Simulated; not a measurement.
# As (buckled honeycomb monolayer, one sheet): Wannier functions and tight-binding models

Where do the localised orbitals of As (buckled honeycomb monolayer, one sheet) sit, how far are they spread, and how do the settings change that? Plan: PBE, valence s p on half of the atoms, 6×6×1; PBE, valence s p on half of the atoms, 12×12×1; PBE, all s p, disentangled, 6×6×1; r2SCAN, valence s p on half of the atoms, 6×6×1; r2SCAN, all s p, disentangled, 6×6×1; PBE with spin-orbit coupling, valence s p on half of the atoms, 6×6×1; PBE with spin-orbit coupling, all s p, disentangled, 6×6×1 (level, trial orbitals, Wannier mesh).

Program: an electronic-structure code. Level of theory: plane waves, PAW. These are calculated values, not measurements.

## Step 1: Starting point

Symmetry: P-3m1, No. 164, trigonal system. The conventional cell has a = 3.575 Å, b = 3.575 Å, c = 26.416 Å, α = 90.00°, β = 90.00°, γ = 120.00°. Around As (site symmetry 3m) lie 3 As at 2.48 Å.

Structure file:

```cif
data_structure
_symmetry_space_group_name_H-M 'P-3m1'
_symmetry_Int_Tables_number 164
_cell_length_a 3.5749
_cell_length_b 3.5749
_cell_length_c 26.4156
_cell_angle_alpha 90.000
_cell_angle_beta 90.000
_cell_angle_gamma 120.000
_cell_volume 292.36
loop_
_atom_site_label
_atom_site_type_symbol
_atom_site_symmetry_multiplicity
_atom_site_Wyckoff_symbol
_atom_site_fract_x
_atom_site_fract_y
_atom_site_fract_z
_atom_site_occupancy
As1 As 2 d 0.33333 0.66667 0.97409 1
```

The cell was relaxed beforehand with r2SCAN; those runs aren't shown. The cell holds one sheet and vacuum, and is periodic in the plane alone; ε, where given, is a mean over the whole height of the cell, so ε₂ and ε₁ − 1 scale inversely with that height and aren't the sheet's own values.

## Step 2: PBE, valence s p on half of the atoms, 6×6×1

Input file input.yaml:

```yaml
crystal:
  lattice:
    - [3.574901364, 0.0, 0.0]
    - [-1.787450682, 3.0959553972, 0.0]
    - [0.0, 0.0, 26.4156438]
  atoms:
    - { symbol: As, position: [0.3333333333, 0.6666666667, 0.3206195636] }
    - { symbol: As, position: [0.6666666667, 0.3333333333, 0.372447849] }
  periodic: [true, true, false]
kpoints:
  mp_grid: { grid: [6, 6, 1] }
  band_path:
    path:
      - [0, 0, 0]
      - [0.5, 0, 0]
      - [0.3333333333333, 0.3333333333333, 0]
      - [0, 0, 0]
    npoints: 10
hamiltonian:
  xc: pbe
scf:
  occupations: { method: fixed }
  n_extra_bands: 6
output:
  forces: false
  stress: false
  eigenvalues: true
  wannier:
    kmesh: [6, 6, 1]
    projections: [{ site: 0, l: s, shell: 4 }, { site: 0, l: p, shell: 4 }]
    minimise: true
    write_hr: true
    conv_tol: 1.0e-08
    max_iter: 3000
```

Standard output:

```text
scf.n_extra_bands = 6 over 15 filled bands (N_el = 30.0): the run solves 21 bands
Engine: dft, x86_64-unknown-linux-gnu
Pseudopotentials: kind: paw
Pseudopotential: As, paw, valence charge 15, recommended cutoff 420 eV (normal), As.paw
Functional definition: PBE
  parameter kappa = 0.804
  parameter beta = 0.06672455060314922
  exchange = pbe_x(kappa = kappa, mu = beta*pi^2/3)
  correlation = pbe_c(beta = beta)
Crystal: 2 atoms, lattice volume = 292.361 Å³
Basis set: ecut = 420 eV, 5591 PW (Γ)
Bands: 21, of which v1, the nominal top of the filled ones, is band 15 counted from 1 (14 counted from 0)
Symmetry: 12 space group operations
Space group: P-3m1 (ITA 164), of the structure as read, at distance tolerance 6.6e-5 Å
k-points: 7 of 36
Non-local potential: As, projectors of the file, l = 0: 2, l = 1: 2, l = 2: 3, l = 3: 1
PAW form: soft (Blöchl's): semilocal exchange-correlation on the pseudo side does not see the compensation charge
PAW one-centre angular grid: As, 590 points (default); XC on 64 Gauss nodes
Initial density: superposition of atomic densities (neutral atoms: chi_scale 0, normalization atom), corrected by the library's trained network
Initial wavefunctions: pseudopotential atomic-orbital guess
Functional: x = pbe(κ = 0.804, μ = 0.2195149727645171), c = pbe(β = 0.06672455060314922)
SCF iter   1: F=—  HF=-9712.236445 eV  |F-HF|=—  |Δ(HF+E_count)|=         —  Δρ=6.85e-4  dr2=1.75e-3  ethr=1.77e-3  ⟨swp⟩=6.4  Hψ=685  notcnv=0  defer=24
preconditioner: auto → none  [insulator: Δε(μ)=1.667 eV  Ē_g=10.534 eV  n_scr=14 (ndim 8)  ℏωp=6.9 eV  f_vac=0.796  ε∞_Penn≈1.4]
SCF iter   2: F=—  HF=-9712.235822 eV  |F-HF|=—  |Δ(HF+E_count)|=   6.23e-4  Δρ=3.30e-4  dr2=3.19e-4  ethr=5.85e-6  ⟨swp⟩=4.1  Hψ=400  notcnv=0  defer=26
SCF iter   3: F=—  HF=-9712.236034 eV  |F-HF|=—  |Δ(HF+E_count)|=   2.13e-4  Δρ=7.70e-5  dr2=2.35e-5  ethr=1.06e-6  ⟨swp⟩=3.4  Hψ=295  notcnv=0  defer=26
SCF iter   4: F=—  HF=-9712.236117 eV  |F-HF|=—  |Δ(HF+E_count)|=   8.29e-5  Δρ=2.54e-5  dr2=1.14e-6  ethr=7.84e-8  ⟨swp⟩=3.7  Hψ=289  notcnv=0  defer=26
iter 5 did not close the SCF: its close was put off for the readings that it lacked (scf_convergence_deferred on its scf_iter line)
SCF iter   5: F=-9712.236120 eV  HF=-9712.236120 eV  |F-HF|=1.45e-7  |Δ(HF+E_count)|=   2.88e-6  Δρ=6.21e-6  dr2=8.01e-8  ethr=3.79e-9  ⟨swp⟩=2.9  Hψ=198  notcnv=0  defer=26
SCF iter   6: F=-9712.236120 eV  HF=-9712.236120 eV  |F-HF|=6.25e-9  |Δ(HF+E_count)|=   1.75e-7  Δρ=1.38e-6  dr2=1.11e-8  ethr=2.67e-10  ⟨swp⟩=15.7  Hψ=1024  notcnv=0
SCF 1 converged in 6 iterations: F = -9712.236120 eV  dr2 = 1.11e-8
NSCF: frozen V_eff on 31 k-points, pencils in batches of 32, up to order 96
NSCF: frozen V_eff on 10 k-points, pencils in batches of 32, up to order 84
the Wannier pass solved 10 of the 36 points of its mesh, and has the states at the others by symmetry: states obtained by the crystal's operations at points that were solved too leave a residual of 3.49e-13 eV (read by the count's bands and the next), within 6.67e-6 eV
SCF converged after 6 iterations
Free energy (F): -9712.236120 eV
Harris-Foulkes:  -9712.236120 eV  (|F-HF|=6.25e-9)
Internal energy: -9712.236120 eV  (E = F + TS)
E sigma→0 (E₀):  -9712.236120 eV
Fermi energy:    -5.409585 eV
--- Per-component energies (eV) ---
  E_band       = -915.366180
  E_kinetic    = 204.809409
  E_local      = -45023.895033  (includes V_loc(G=0)·N_el)
  E_nonlocal   = -1341.395612
  E_hartree    = 22468.422310
  E_xc         = -157.985974
  E_vxc        = -157.667891  (∫ρ·V_xc dr)
  E_paw        = -3669.210637  (= ΣΔE_a)
  E_vpaw       = 465.952884  (= ΣTr[D̂ρ^β])
  E_aug_tail   = 0.000014  (compensation charges beyond the density's cutoff)
  E_ewald      = 17807.019403
  E_smearing   = -0.000000  (= −TS)
  E_closure    = 0.000000  (closes the sum)
  Σ components = -9712.236120   (vs F -9712.236120, Δ=0.00e0)
--- Band table (eV; the first three rows and the last of 7) ---
  k-point 0: bands = ["-40.5300", "-40.5300", "-40.4871", "-40.4871", "-40.4365", "-40.4076", "-40.4076", "-40.3715", "-40.3532", "-40.3532", "-19.0582", "-12.5201", "-5.9169", "-5.4096", "-5.4096", "-3.3354", "-1.8088 (-1.8088°)", "-1.8088 (-1.8088°)", "-0.5325 (-0.5359°)", "-0.2485", "0.6101"]
  k-point 1: bands = ["-40.5293", "-40.5217", "-40.4848", "-40.4805", "-40.4356", "-40.4121", "-40.4067", "-40.3759", "-40.3614", "-40.3538", "-18.6814", "-12.5051", "-7.6756", "-6.0953", "-5.7684", "-3.0687", "-1.1732 (-1.1732°)", "-1.1408 (-1.1408°)", "-0.0552 (-0.0591°)", "0.2100", "1.0389"]
  k-point 2: bands = ["-40.5273", "-40.5039", "-40.4750", "-40.4640", "-40.4339", "-40.4246", "-40.4055", "-40.3955", "-40.3729", "-40.3550", "-17.6125", "-13.2814", "-9.0924", "-6.9976", "-6.1095", "-3.7370", "-1.4687", "-0.7036", "1.0014 (1.0001°)", "1.2150", "2.0886"]
  k-point 6: bands = ["-40.5281", "-40.4682", "-40.4682", "-40.4570", "-40.4325", "-40.4325", "-40.4315", "-40.3894", "-40.3894", "-40.3579", "-15.3968", "-15.3968", "-9.8947", "-7.3775", "-7.3775", "-3.3324", "-0.6610", "-0.6610", "2.7687", "3.6336", "3.6336"]
  ° read free of the cell's end (the report's vacuum.weakly_bound_levels)
Wannier search: line search 1 of at most 3000: gauge-dependent spread (as the search counts it) 2.5998746 Å², largest recent change 1.3e0 Å² and fall left 6.1e-2 Å² against conv_tol 1.0e-8 Å², 0 stops escaped
```

It took 34 s on 1 × NVIDIA H100 80GB HBM3 with 2 threads of AMD EPYC 7R13 (Zen 3), shared host; peak host memory 0.99 GiB.

wannier.win, as written (k points left out):

```
! dft wannier90 interface
! projections by site (counted from 0) and shell: 0 4S, 0 4P
! states of the run's bands (counted from 1): combinations of 11-15
! their least projectability: 0.5419
num_bands = 4
num_wann  = 4
num_iter  = 2000
conv_tol = 1e-8
conv_window = 5
guiding_centres = true
write_hr = true

begin unit_cell_cart
Ang
  3.574901363972495  0.0  0.0
  -1.7874506819862475  3.09595539722382  0.0
  0.0  0.0  26.4156438
end unit_cell_cart

begin atoms_frac
As  0.3333333333333333  0.6666666666666666  0.3206195636
As  0.6666666666666666  0.3333333333333333  0.372447849
end atoms_frac

mp_grid = 6 6 1
```

wannier.win names the bands that the functions span: combinations of 11-15 (counted from 1; 15 are filled). Combinations are drawn from entangled bands, so such a model needn't follow any one band.

The head of wannier.spreads.toml:

```toml
omega_i_ang2 = 7.259291696293275
omega_d_ang2 = 0.008612335884703441
omega_od_ang2 = 0.6022802120836703
omega_total_ang2 = 7.870184244261648
least_projectability = 0.5418811836269894
b_vectors_match_mmn = true
n_iter = 22
converged = true
rejected_fitted_steps = 0
```

The functions (centres in Å, on-site energies from the top of the filled bands):

| n | x | y | z | spread (Å²) | on-site (eV) | nearest atoms | distance (Å) |
| --- | --- | --- | --- | --- | --- | --- | --- |
| 1 | 0.000 | 2.064 | 8.136 | 1.718 | -5.775 | As1 | 0.33 |
| 2 | -0.859 | 1.568 | 9.177 | 2.051 | -5.613 | As1 | 1.22 |
| 3 | 0.859 | 1.568 | 9.177 | 2.051 | -5.613 | As1 | 1.22 |
| 4 | 0.000 | 3.055 | 9.177 | 2.051 | -5.613 | As1 | 1.22 |

The largest hoppings ⟨m, 0|H|n, R⟩, one of each Hermitian pair (signs follow the phases of the functions):

| m | n | R | distance (Å) | t (eV) |
| --- | --- | --- | --- | --- |
| 1 | 2 | 0 0 0 | 1.44 | -1.876 |
| 1 | 3 | 0 0 0 | 1.44 | -1.876 |
| 1 | 4 | 0 0 0 | 1.44 | -1.876 |
| 2 | 3 | 0 0 0 | 1.72 | -1.715 |
| 3 | 4 | 0 0 0 | 1.72 | -1.715 |
| 2 | 4 | 0 0 0 | 1.72 | -1.715 |
| 3 | 2 | 1 0 0 | 1.86 | -1.653 |
| 4 | 3 | 0 1 0 | 1.86 | -1.653 |

Interpolated bands at the corners of the path, eV from the top of the filled bands:

| point | e1 | e2 | e3 | e4 |
| --- | --- | --- | --- | --- |
| Γ | -13.46 | -6.12 | 0.00 | 0.00 |
| M | -10.52 | -7.00 | -2.86 | -1.93 |
| K | -9.99 | -6.58 | -4.49 | -1.97 |
| Γ | -13.46 | -6.12 | 0.00 | 0.00 |

Along the path each interpolated band stays within 0.62, 2.66, 0.56, 0.53 eV of the nearest computed level, from the lowest band up.

Misses of an eV or more mean that the model does not follow those bands.

## Step 3: PBE, valence s p on half of the atoms, 12×12×1

Edit input.yaml of step 2 so:

```diff
@@ -28,3 +28,3 @@
   wannier:
-    kmesh: [6, 6, 1]
+    kmesh: [12, 12, 1]
     projections: [{ site: 0, l: s, shell: 4 }, { site: 0, l: p, shell: 4 }]
```

Standard output:

```text
scf.n_extra_bands = 6 over 15 filled bands (N_el = 30.0): the run solves 21 bands
[... 8 set-up lines as earlier in the session ...]
Crystal: 2 atoms, lattice volume = 292.361 Å³
Basis set: ecut = 420 eV, 5591 PW (Γ)
Bands: 21, of which v1, the nominal top of the filled ones, is band 15 counted from 1 (14 counted from 0)
[... 2 set-up lines as earlier in the session ...]
k-points: 7 of 36
[... 6 set-up lines as earlier in the session ...]
SCF iter   1: F=—  HF=-9712.236445 eV  |F-HF|=—  |Δ(HF+E_count)|=         —  Δρ=6.85e-4  dr2=1.75e-3  ethr=1.77e-3  ⟨swp⟩=6.4  Hψ=685  notcnv=0  defer=24
preconditioner: auto → none  [insulator: Δε(μ)=1.667 eV  Ē_g=10.534 eV  n_scr=14 (ndim 8)  ℏωp=6.9 eV  f_vac=0.796  ε∞_Penn≈1.4]
SCF iter   2: F=—  HF=-9712.235822 eV  |F-HF|=—  |Δ(HF+E_count)|=   6.23e-4  Δρ=3.30e-4  dr2=3.19e-4  ethr=5.85e-6  ⟨swp⟩=4.1  Hψ=400  notcnv=0  defer=26
SCF iter   3: F=—  HF=-9712.236034 eV  |F-HF|=—  |Δ(HF+E_count)|=   2.13e-4  Δρ=7.70e-5  dr2=2.35e-5  ethr=1.06e-6  ⟨swp⟩=3.4  Hψ=295  notcnv=0  defer=26
SCF iter   4: F=—  HF=-9712.236117 eV  |F-HF|=—  |Δ(HF+E_count)|=   8.29e-5  Δρ=2.54e-5  dr2=1.14e-6  ethr=7.84e-8  ⟨swp⟩=3.7  Hψ=289  notcnv=0  defer=26
iter 5 did not close the SCF: its close was put off for the readings that it lacked (scf_convergence_deferred on its scf_iter line)
SCF iter   5: F=-9712.236120 eV  HF=-9712.236120 eV  |F-HF|=1.45e-7  |Δ(HF+E_count)|=   2.88e-6  Δρ=6.21e-6  dr2=8.01e-8  ethr=3.79e-9  ⟨swp⟩=2.9  Hψ=198  notcnv=0  defer=26
SCF iter   6: F=-9712.236120 eV  HF=-9712.236120 eV  |F-HF|=6.25e-9  |Δ(HF+E_count)|=   1.75e-7  Δρ=1.38e-6  dr2=1.11e-8  ethr=2.67e-10  ⟨swp⟩=15.7  Hψ=1024  notcnv=0
SCF 1 converged in 6 iterations: F = -9712.236120 eV  dr2 = 1.11e-8
NSCF: frozen V_eff on 31 k-points, pencils in batches of 32, up to order 96
NSCF: frozen V_eff on 22 k-points, pencils in batches of 32, up to order 84
the Wannier pass solved 22 of the 144 points of its mesh, and has the states at the others by symmetry: states obtained by the crystal's operations at points that were solved too leave a residual of 3.28e-13 eV (read by the count's bands and the next), within 1.11e-5 eV
NSCF: frozen V_eff on 22 k-points, pencils in batches of 32, up to order 88
the Wannier pass solved 22 of the 144 points of its mesh, and has the states at the others by symmetry: states obtained by the crystal's operations at points that were solved too leave a residual of 5.10e-13 eV (read by the count's bands and the next), within 1.11e-5 eV
SCF converged after 6 iterations
Free energy (F): -9712.236120 eV
Harris-Foulkes:  -9712.236120 eV  (|F-HF|=6.25e-9)
Internal energy: -9712.236120 eV  (E = F + TS)
E sigma→0 (E₀):  -9712.236120 eV
Fermi energy:    -5.409585 eV
--- Per-component energies (eV) ---
  E_band       = -915.366180
  E_kinetic    = 204.809409
  E_local      = -45023.895033  (includes V_loc(G=0)·N_el)
  E_nonlocal   = -1341.395612
  E_hartree    = 22468.422310
  E_xc         = -157.985974
  E_vxc        = -157.667891  (∫ρ·V_xc dr)
  E_paw        = -3669.210637  (= ΣΔE_a)
  E_vpaw       = 465.952884  (= ΣTr[D̂ρ^β])
  E_aug_tail   = 0.000014  (compensation charges beyond the density's cutoff)
  E_ewald      = 17807.019403
  E_smearing   = -0.000000  (= −TS)
  E_closure    = 0.000000  (closes the sum)
  Σ components = -9712.236120   (vs F -9712.236120, Δ=0.00e0)
--- Band table (eV; the first three rows and the last of 7) ---
  k-point 0: bands = ["-40.5300", "-40.5300", "-40.4871", "-40.4871", "-40.4365", "-40.4076", "-40.4076", "-40.3715", "-40.3532", "-40.3532", "-19.0582", "-12.5201", "-5.9169", "-5.4096", "-5.4096", "-3.3354", "-1.8088 (-1.8088°)", "-1.8088 (-1.8088°)", "-0.5325 (-0.5359°)", "-0.2485", "0.6101"]
  k-point 1: bands = ["-40.5293", "-40.5217", "-40.4848", "-40.4805", "-40.4356", "-40.4121", "-40.4067", "-40.3759", "-40.3614", "-40.3538", "-18.6814", "-12.5051", "-7.6756", "-6.0953", "-5.7684", "-3.0687", "-1.1732 (-1.1732°)", "-1.1408 (-1.1408°)", "-0.0552 (-0.0591°)", "0.2100", "1.0389"]
  k-point 2: bands = ["-40.5273", "-40.5039", "-40.4750", "-40.4640", "-40.4339", "-40.4246", "-40.4055", "-40.3955", "-40.3729", "-40.3550", "-17.6125", "-13.2814", "-9.0924", "-6.9976", "-6.1095", "-3.7370", "-1.4687", "-0.7036", "1.0014 (1.0001°)", "1.2150", "2.0886"]
  k-point 6: bands = ["-40.5281", "-40.4682", "-40.4682", "-40.4570", "-40.4325", "-40.4325", "-40.4315", "-40.3894", "-40.3894", "-40.3579", "-15.3968", "-15.3968", "-9.8947", "-7.3775", "-7.3775", "-3.3324", "-0.6610", "-0.6610", "2.7687", "3.6336", "3.6336"]
  ° read free of the cell's end (the report's vacuum.weakly_bound_levels)
Wannier search: line search 1 of at most 3000: gauge-dependent spread (as the search counts it) 2.5096288 Å², largest recent change 1.0e0 Å² and fall left 4.1e-2 Å² against conv_tol 1.0e-8 Å², 0 stops escaped
```

It took 25 s on 1 × NVIDIA H100 80GB HBM3 with 2 threads of AMD EPYC 7R13 (Zen 3), shared host; peak host memory 1 GiB.

wannier.win names the bands that the functions span: combinations of 11-16 (counted from 1; 15 are filled). Combinations are drawn from entangled bands, so such a model needn't follow any one band.

The head of wannier.spreads.toml:

```toml
omega_i_ang2 = 9.363495878237245
omega_d_ang2 = 0.037653066164606806
omega_od_ang2 = 0.8228002735673908
omega_total_ang2 = 10.223949217969242
least_projectability = 0.5977675287030829
b_vectors_match_mmn = true
n_iter = 23
converged = true
rejected_fitted_steps = 0
```

The functions (centres in Å, on-site energies from the top of the filled bands):

| n | x | y | z | spread (Å²) | on-site (eV) | nearest atoms | distance (Å) |
| --- | --- | --- | --- | --- | --- | --- | --- |
| 1 | 0.000 | 2.064 | 8.130 | 1.971 | -5.346 | As1 | 0.34 |
| 2 | 0.714 | 1.651 | 9.096 | 2.751 | -5.596 | As1 | 1.04 |
| 3 | -0.714 | 1.651 | 9.096 | 2.751 | -5.596 | As1 | 1.04 |
| 4 | 0.000 | 2.889 | 9.096 | 2.751 | -5.596 | As1 | 1.04 |

Along the path each interpolated band stays within 0.69, 2.59, 0.69, 0.52 eV of the nearest computed level, from the lowest band up.

Misses of an eV or more mean that the model does not follow those bands.

(Continued in part 2 of 3.)
